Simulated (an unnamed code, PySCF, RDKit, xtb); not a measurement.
# Isomers of ZrH2Cl2O2, a sample narrowed down, part 2 of 2

Which of a sample of isomers of ZrH2Cl2O2 is the most stable in the gas at 298.15 K, and what are its properties? The sample is small against all isomers, and the most stable one of this formula need not be in it. One structure proposed beforehand is put among the starts (marked given), to see whether the search confirms or beats it.

xtb, the unnamed code and PySCF; isolated molecules.

### 12 Putting it together

Energies in kcal/mol from c969; G adds the thermal terms to the CCSD(T)/def2-SVP + MP2/def2-TZVPP - MP2/def2-SVP energy. The columns left of the relaxed level are at the tight-binding geometries.

```tsv
label	SMILES	spin	HF/STO-3G	r2SCAN-D4/def2-SVP	PBE0-D4/def2-SVP	HF/def2-SVP	MP2/def2-SVP	CCSD(T)/def2-SVP + MP2/def2-TZVPP - MP2/def2-SVP	G	share at equilibrium	T1
c969	[OH][Zr]([OH])([Cl])[Cl]	singlet	0.0	0.0	0.0	0.0	0.0	0.0	0.0	100.0 %	0.017
c949	[O][Zr]([OH])([Cl])[ClH] ‡	singlet	132.3	76.2	60.4	81.5	53.3	57.7	54.9	< 0.1 %	0.020
c918	[OH][Zr]([OH])([Cl])[Cl]	triplet	130.3	102.5	94.2	89.9	105.3	99.8	98.2	< 0.1 %	0.020
```

‡ marks the bonded skeleton alone, with all bonds drawn single: no Lewis structure was assigned that passes a check against the bond lengths.

Lowest found: c969, `[OH][Zr]([OH])([Cl])[Cl]`, a singlet of point group C2v. Bond lengths: Cl1–Zr5 2.364 Å, Cl2–Zr5 2.364 Å, O3–Zr5 1.894 Å, O4–Zr5 1.894 Å, O3–H6 0.957 Å, O4–H7 0.957 Å. Angles: Cl1–Zr5–Cl2 110.5°, Cl1–Zr5–O3 109.0°, Cl1–Zr5–O4 109.0°, Cl2–Zr5–O3 109.0°, Cl2–Zr5–O4 109.0°, O3–Zr5–O4 110.4°, Zr5–O3–H6 174.3°, Zr5–O4–H7 174.3°.

```xyz
7

Cl    1.1560    2.1088   -1.0376
Cl   -0.9106   -0.9428   -2.2675
O    -1.3592    0.5901    0.8196
O     1.2657   -1.0350    0.4412
Zr    0.0287    0.1361   -0.3858
H    -2.0170    0.7643    1.4926
H     1.8363   -1.6215    0.9376
```

### 13 Density, orbitals and dipole (PBE0/def2-TZVPD)

The input, input.yaml:

```yaml
basis:
  gaussian: {orbitals: def2-TZVPD}
crystal:
  periodic: [false, false, false]
  atoms:
    - {symbol: Cl, position_ang: [1.156021, 2.108769, -1.037598]}
    - {symbol: Cl, position_ang: [-0.910601, -0.942785, -2.267513]}
    - {symbol: O, position_ang: [-1.359198, 0.590144, 0.819615]}
    - {symbol: O, position_ang: [1.265748, -1.035004, 0.441188]}
    - {symbol: Zr, position_ang: [0.028727, 0.136095, -0.385838]}
    - {symbol: H, position_ang: [-2.016977, 0.764272, 1.492573]}
    - {symbol: H, position_ang: [1.836279, -1.621492, 0.937572]}
output: {forces: true, orbitals: {seedname: orbitals}}
hamiltonian: {xc: {name: PBE0}}
```

The run is started by

```
$ dft run input.yaml --threads 2 --pin off --max-ram 5220MiB --events-out events.jsonl --progress --plain --runs-dir runs
```

Standard output, cut to the lines that bear on the results:

```text
Warning: RAYON_NUM_THREADS=2 ignored (pool sized by the plan → 2); use --threads N
Functional definition: PBE0
  name "PBE0"
[...]
1485 factors; their error is unknown
[...]
mean field -30450.44751257 eV, -1119.0333060325 hartree, gradient 5.1e-5 eV, S^2 0.000000; 0 other end points of the search recorded, 0 dependent functions left out
[...]
reference -30450.44757333 eV, -1119.0333082653 hartree; 32, 32 occupied and 198, 198 virtual orbitals, 1485 factors
Total energy: -30450.44757333 eV, -1119.0333082653 hartree
Atom 0 at     1.156021     2.108769    -1.037598 Å, force    -0.027119    -0.046660     0.011964 eV/Å
Atom 1 at    -0.910601    -0.942785    -2.267513 Å, force     0.023217     0.027627     0.041890 eV/Å
Atom 2 at    -1.359198     0.590144     0.819615 Å, force    -0.157569     0.053350     0.132427 eV/Å
Atom 3 at     1.265748    -1.035004     0.441188 Å, force     0.141080    -0.131606     0.089485 eV/Å
Atom 4 at     0.028727     0.136095    -0.385838 Å, force     0.004826     0.023538    -0.066743 eV/Å
Atom 5 at    -2.016977     0.764272     1.492573 Å, force     0.136302    -0.042719    -0.122949 eV/Å
Atom 6 at     1.836279    -1.621492     0.937572 Å, force    -0.120737     0.116470    -0.086074 eV/Å
Dipole moment:    -0.055371    -0.262457     0.744129 e Å
```

Wall time 5.4 s (2 threads of Intel Xeon 6975P-C (Granite Rapids), shared host); peak memory 0.73 GiB.

### 14 Frequencies after a tight-binding relaxation (GFN2-xTB)

The input, start.xyz:

```xyz
7
c969
Cl     1.156021     2.108769    -1.037598
Cl    -0.910601    -0.942785    -2.267513
O     -1.359198     0.590144     0.819615
O      1.265748    -1.035004     0.441188
Zr     0.028727     0.136095    -0.385838
H     -2.016977     0.764272     1.492573
H      1.836279    -1.621492     0.937572
```

The run is started by

```
$ xtb start.xyz --gfn 2 --ohess tight
```

Standard output, cut to the lines that bear on the results:

```text
* xtb version 6.7.1
[...]
          :  # basis functions                  40          :
[...]
          :  # electrons                        32          :
[...]
          :  Hamiltonian                  GFN2-xTB          :
[...]
          :  net charge                          0          :
          :  unpaired electrons                  0          :
[...]
   *** convergence criteria satisfied after 13 iterations ***
[...]
   *** GEOMETRY OPTIMIZATION CONVERGED AFTER 17 ITERATIONS ***
[...]
   *** convergence criteria satisfied after 3 iterations ***
[...]
         ::                     SUMMARY                     ::
         :::::::::::::::::::::::::::::::::::::::::::::::::::::
         :: total energy             -20.074901176671 Eh    ::
         :: gradient norm              0.000278856275 Eh/a0 ::
         :: HOMO-LUMO gap              3.753104395906 eV    ::
         ::.................................................::
         :: SCC energy               -20.157694087787 Eh    ::
         :: -> isotropic ES            0.110665689234 Eh    ::
         :: -> anisotropic ES         -0.002674902723 Eh    ::
         :: -> anisotropic XC         -0.005324145938 Eh    ::
         :: -> dispersion             -0.004351712031 Eh    ::
         :: repulsion energy           0.082792911116 Eh    ::
         :: add. restraining           0.000000000000 Eh    ::
         :: total charge               0.000000000000 e     ::
         :::::::::::::::::::::::::::::::::::::::::::::::::::::
[...]
        16        2.0000           -0.4289994             -11.6737 (HOMO)
        17                         -0.2910754              -7.9206 (LUMO)
[...]
     #   Z          covCN         q      C6AA      α(0)
     1  17 Cl       0.735    -0.329   109.464    16.003
     2  17 Cl       0.735    -0.329   109.455    16.003
     3   8 O        1.507    -0.633    26.101     6.890
     4   8 O        1.507    -0.633    26.101     6.890
     5  40 Zr       2.902     1.266    98.152    23.839
     6   1 H        0.819     0.329     0.638     1.253
     7   1 H        0.819     0.329     0.638     1.253
[...]
          | TOTAL ENERGY              -20.074901176677 Eh   |
          | TOTAL ENTHALPY            -20.040276750686 Eh   |
          | TOTAL FREE ENERGY         -20.087095967671 Eh   |
          | GRADIENT NORM               0.000278827301 Eh/α |
[...]
```

### 15 Electronic excitations (TD-PBE0/def2-SVPD)

An in-house driver calls PySCF's response routines at TD-PBE0/def2-SVPD; it has no typed input.

Standard output:

```text
coarse grid: 36144 points
cycle   1  E = -1117.9869522038  dE = -5.617e+00  |g| = 1.486e+00  |ddm| = 6.051e+00
cycle   2  E = -1117.4611022663  dE =  5.258e-01  |g| = 2.076e+00  |ddm| = 4.512e+00
cycle   3  E = -1118.5313018516  dE = -1.070e+00  |g| = 3.036e-01  |ddm| = 2.186e+00
cycle   4  E = -1118.5304183798  dE =  8.835e-04  |g| = 3.146e-01  |ddm| = 7.963e-01
cycle   5  E = -1118.5524426804  dE = -2.202e-02  |g| = 1.841e-02  |ddm| = 3.119e-01
cycle   6  E = -1118.5525198246  dE = -7.714e-05  |g| = 3.883e-03  |ddm| = 3.213e-02
cycle   7  E = -1118.5525239029  dE = -4.078e-06  |g| = 9.966e-04  |ddm| = 7.275e-03
final grid: 71056 points
cycle   8  E = -1118.5524695335  dE =  2.830e-08  |g| = 1.094e-03  |ddm| = 4.864e-03
cycle   9  E = -1118.5524690874  dE =  4.461e-07  |g| = 1.627e-03  |ddm| = 4.967e-03
cycle  10  E = -1118.5524698662  dE = -7.788e-07  |g| = 2.395e-04  |ddm| = 2.948e-03
cycle  11  E = -1118.5524698789  dE = -1.267e-08  |g| = 5.927e-05  |ddm| = 2.623e-04
cycle  12  E = -1118.5524698796  dE = -6.676e-10  |g| = 7.551e-06  |ddm| = 5.977e-05
converged SCF energy = -1118.5524698796

Static polarisability (au): isotropic 76.165, principal 69.932 75.302 83.260

Singlet excitations
state   eV       nm        f      main configurations
  1   6.1885    200.3   0.00000   H-1->L 0.99
  2   6.2846    197.3   0.00041   H-2->L 0.94
  3   6.3278    195.9   0.03377   H->L 0.77, H-2->L+1 0.19
  4   6.4797    191.3   0.00314   H->L+1 0.94
  5   6.5947    188.0   0.00416   H-1->L+1 0.53, H-3->L 0.44
  6   6.8231    181.7   0.04652   H-2->L+1 0.53, H-4->L 0.33
  7   6.9036    179.6   0.00000   H-3->L+1 0.91
  8   6.9330    178.8   0.02475   H-4->L 0.62, H-2->L+1 0.17

Triplet excitations (Tamm-Dancoff, eV): 5.8113 6.0568 6.1136
```

The roots found:

```tsv
excited state	energy (eV)	strength
1	6.189	0.0000
2	6.285	0.0004
3	6.328	0.0338
4	6.480	0.0031
5	6.595	0.0042
6	6.823	0.0465
7	6.904	0.0000
8	6.933	0.0248
```

### 16 The cation at the same geometry (PBE0/def2-TZVPD)

The input, input.yaml:

```yaml
crystal:
  periodic: [false, false, false]
  atoms:
    - symbol: Cl
      position_ang: [1.156021, 2.108769, -1.037598]
    - symbol: Cl
      position_ang: [-0.910601, -0.942785, -2.267513]
    - symbol: O
      position_ang: [-1.359198, 0.590144, 0.819615]
    - symbol: O
      position_ang: [1.265748, -1.035004, 0.441188]
    - symbol: Zr
      position_ang: [0.028727, 0.136095, -0.385838]
    - symbol: H
      position_ang: [-2.016977, 0.764272, 1.492573]
    - symbol: H
      position_ang: [1.836279, -1.621492, 0.937572]
basis:
  gaussian:
    orbitals: def2-TZVPD
total_charge: 1
magnetization:
  spin_polarized: true
  initial_magnetization: 1
hamiltonian:
  xc: pbe0
```

The run is started by

```
$ dft run input.yaml --threads 2 --pin off --max-ram 5220MiB --events-out events.jsonl --progress --plain --runs-dir runs
```

Standard output:

```text
Warning: RAYON_NUM_THREADS=2 ignored (pool sized by the plan → 2); use --threads N
[... 2 set-up lines as earlier in the session ...]
  parameter a = 0.25
  parameter kappa = 0.804
  parameter beta = 0.06672455060314922
  exchange = (1 - a)*pbe_x(kappa = kappa, mu = beta*pi^2/3) + a*exact_x
  correlation = pbe_c(beta = beta)
1485 factors; their error is unknown
mean field evaluation 1: about -30419.7691 eV, gradient 7.8e1 eV
mean field evaluation 2: about -30223.3927 eV, gradient 2.1e2 eV
mean field evaluation 4: about -30438.6255 eV, gradient 1.2e1 eV
mean field evaluation 8: about -30439.4202 eV, gradient 6.2e-1 eV
mean field evaluation 16: about -30439.5139 eV, gradient 1.0e-2 eV
mean field evaluation 32: about -30439.5139 eV, gradient 9.6e-6 eV
mean field evaluation 64: about -30439.4670 eV, gradient 9.1e-2 eV
mean field -30439.51388936 eV, -1118.6315027905 hartree, gradient 9.6e-6 eV, S^2 0.763559; 8 other end points of the search recorded, 0 dependent functions left out
reference -30439.51394498 eV, -1118.6315048342 hartree; 32, 31 occupied and 198, 199 virtual orbitals, 1485 factors
Total energy: -30439.51394498 eV, -1118.6315048342 hartree
```

Wall time 41 s (2 threads of Intel Xeon 6975P-C (Granite Rapids), shared host); peak memory 1.3 GiB.

Difference from the parent: 10.93 eV.

### 17 The anion at the same geometry (PBE0/def2-TZVPD)

The input, input.yaml:

```yaml
crystal:
  periodic: [false, false, false]
  atoms:
    - {symbol: Cl, position_ang: [1.156021, 2.108769, -1.037598]}
    - {symbol: Cl, position_ang: [-0.910601, -0.942785, -2.267513]}
    - {symbol: O, position_ang: [-1.359198, 0.590144, 0.819615]}
    - {symbol: O, position_ang: [1.265748, -1.035004, 0.441188]}
    - {symbol: Zr, position_ang: [0.028727, 0.136095, -0.385838]}
    - {symbol: H, position_ang: [-2.016977, 0.764272, 1.492573]}
    - {symbol: H, position_ang: [1.836279, -1.621492, 0.937572]}
basis:
  gaussian:
    orbitals: def2-TZVPD
total_charge: -1
scf:
  lower_state_search: "off"
magnetization:
  spin_polarized: true
  initial_magnetization: 1
hamiltonian:
  xc: pbe0
```

The run is started by

```
$ dft run input.yaml --threads 2 --pin off --max-ram 5220MiB --events-out events.jsonl --progress --plain --runs-dir runs
```

Standard output, cut to the lines that bear on the results:

```text
Warning: RAYON_NUM_THREADS=2 ignored (pool sized by the plan → 2); use --threads N
[... 2 set-up lines as earlier in the session ...]
[...]
1485 factors; their error is unknown
[...]
mean field -30450.19860984 eV, -1119.0241590256 hartree, gradient 7.1e-6 eV, S^2 0.751469; 0 other end points of the search recorded, 0 dependent functions left out
reference -30450.19864901 eV, -1119.0241604652 hartree; 33, 32 occupied and 197, 198 virtual orbitals, 1485 factors
Total energy: -30450.19864901 eV, -1119.0241604652 hartree
Checks for a lower state left out: stability, starts, cluster_reference, orbital_swaps, neighbouring_geometries, increment
```

Wall time 6.6 s (2 threads of Intel Xeon 6975P-C (Granite Rapids), shared host); peak memory 0.8 GiB.

Parent less the species with the added electron: -0.25 eV. The extra electron isn't bound at this geometry, so the number measures the basis, not the molecule.

### 18 The triplet at the same geometry (PBE0/def2-TZVPD)

input.yaml: that of step 17 with these lines changed.

```diff
@@ -13,9 +13,7 @@
     orbitals: def2-TZVPD
-total_charge: -1
-scf:
-  lower_state_search: "off"
+total_charge: 0
 magnetization:
   spin_polarized: true
-  initial_magnetization: 1
+  initial_magnetization: 2
 hamiltonian:
-  xc: pbe0
+  xc: {name: PBE0}
```

The run is started by

```
$ dft run input.yaml --threads 2 --pin off --max-ram 5220MiB --events-out events.jsonl --progress --plain --runs-dir runs
```

Standard output, cut to the lines that bear on the results:

```text
Warning: RAYON_NUM_THREADS=2 ignored (pool sized by the plan → 2); use --threads N
[... 7 set-up lines as earlier in the session ...]
1485 factors; their error is unknown
mean field evaluation 1: about -30431.9676 eV, gradient 6.0e1 eV
mean field evaluation 2: about -30363.1213 eV, gradient 1.4e2 eV
mean field evaluation 4: about -30444.2394 eV, gradient 6.2e0 eV
mean field evaluation 8: about -30444.4424 eV, gradient 5.3e-1 eV
mean field evaluation 16: about -30444.5357 eV, gradient 5.1e-3 eV
mean field evaluation 32: about -30444.5357 eV, gradient 1.3e-4 eV
mean field evaluation 64: about -30444.1600 eV, gradient 3.2e0 eV
mean field -30444.53566833 eV, -1118.8160497636 hartree, gradient 9.0e-6 eV, S^2 2.005646; 8 other end points of the search recorded, 0 dependent functions left out
reference -30444.53573124 eV, -1118.8160520757 hartree; 33, 31 occupied and 197, 199 virtual orbitals, 1485 factors
Total energy: -30444.53573124 eV, -1118.8160520757 hartree
```

Wall time 44 s (2 threads of Intel Xeon 6975P-C (Granite Rapids), shared host); peak memory 1.3 GiB.

It lies 5.91 eV above the singlet.

### 19 Summary of results

The summary covers parts 1 to 2.

| quantity | value |
| --- | --- |
| lowest structure found | [OH][Zr]([OH])([Cl])[Cl], singlet, C2v |
| next finalist | [O][Zr]([OH])([Cl])[ClH] ‡, singlet, 54.9 kcal/mol higher in G |
| share at equilibrium, among the finalists | 100.0 % |
| funnel | 10 starts, 5 minima at GFN2-xTB, 7 screening runs, 3 relaxed, 3 ranked |
| harmonic wavenumbers, lowest and highest (PBE0-D4/def2-SVP) | 96 and 4016 cm⁻¹ |
| rotational constants, same geometry | 0.06943, 0.04742, 0.0399 cm⁻¹ |
| dipole moment (PBE0/def2-TZVPD) | 3.80 D |
| HOMO energy (PBE0/def2-TZVPD) | -8.96 eV |
| LUMO energy (PBE0/def2-TZVPD) | -1.37 eV |
| HOMO–LUMO gap (PBE0/def2-TZVPD) | 7.60 eV |
| lowest excitation (TD-PBE0/def2-SVPD) | 6.19 eV (f = 0.000) |
| strongest of the states computed, same level | 6.82 eV (f = 0.047) |
| lowest triplet excitation, same level, Tamm-Dancoff | 5.81 eV |
| vertical ionisation energy | 10.93 eV |
| vertical electron affinity | -0.25 eV (unbound: the value depends on the basis) |
| vertical triplet less singlet | +5.91 eV |

What this shows: The search ends on `[OH][Zr]([OH])([Cl])[Cl]`. Among the finalists first place is clear (54.9 kcal/mol); structures outside the list aren't covered. HF/STO-3G, r2SCAN-D4/def2-SVP, PBE0-D4/def2-SVP, HF/def2-SVP and MP2/def2-SVP already put its bonding pattern lowest among the structures in one piece. Spin-orbit coupling, which matters for elements this heavy, is left out. The structure proposed beforehand is the winner. Lowest found is not proven lowest: the search is finite, and each finalist counts with one conformer. Only 1 drawn pattern was tried, so whole families of isomers are missing, and the result ranks this sample alone.

‡ marks the bonded skeleton alone, with all bonds drawn single: no Lewis structure was assigned that passes a check against the bond lengths.
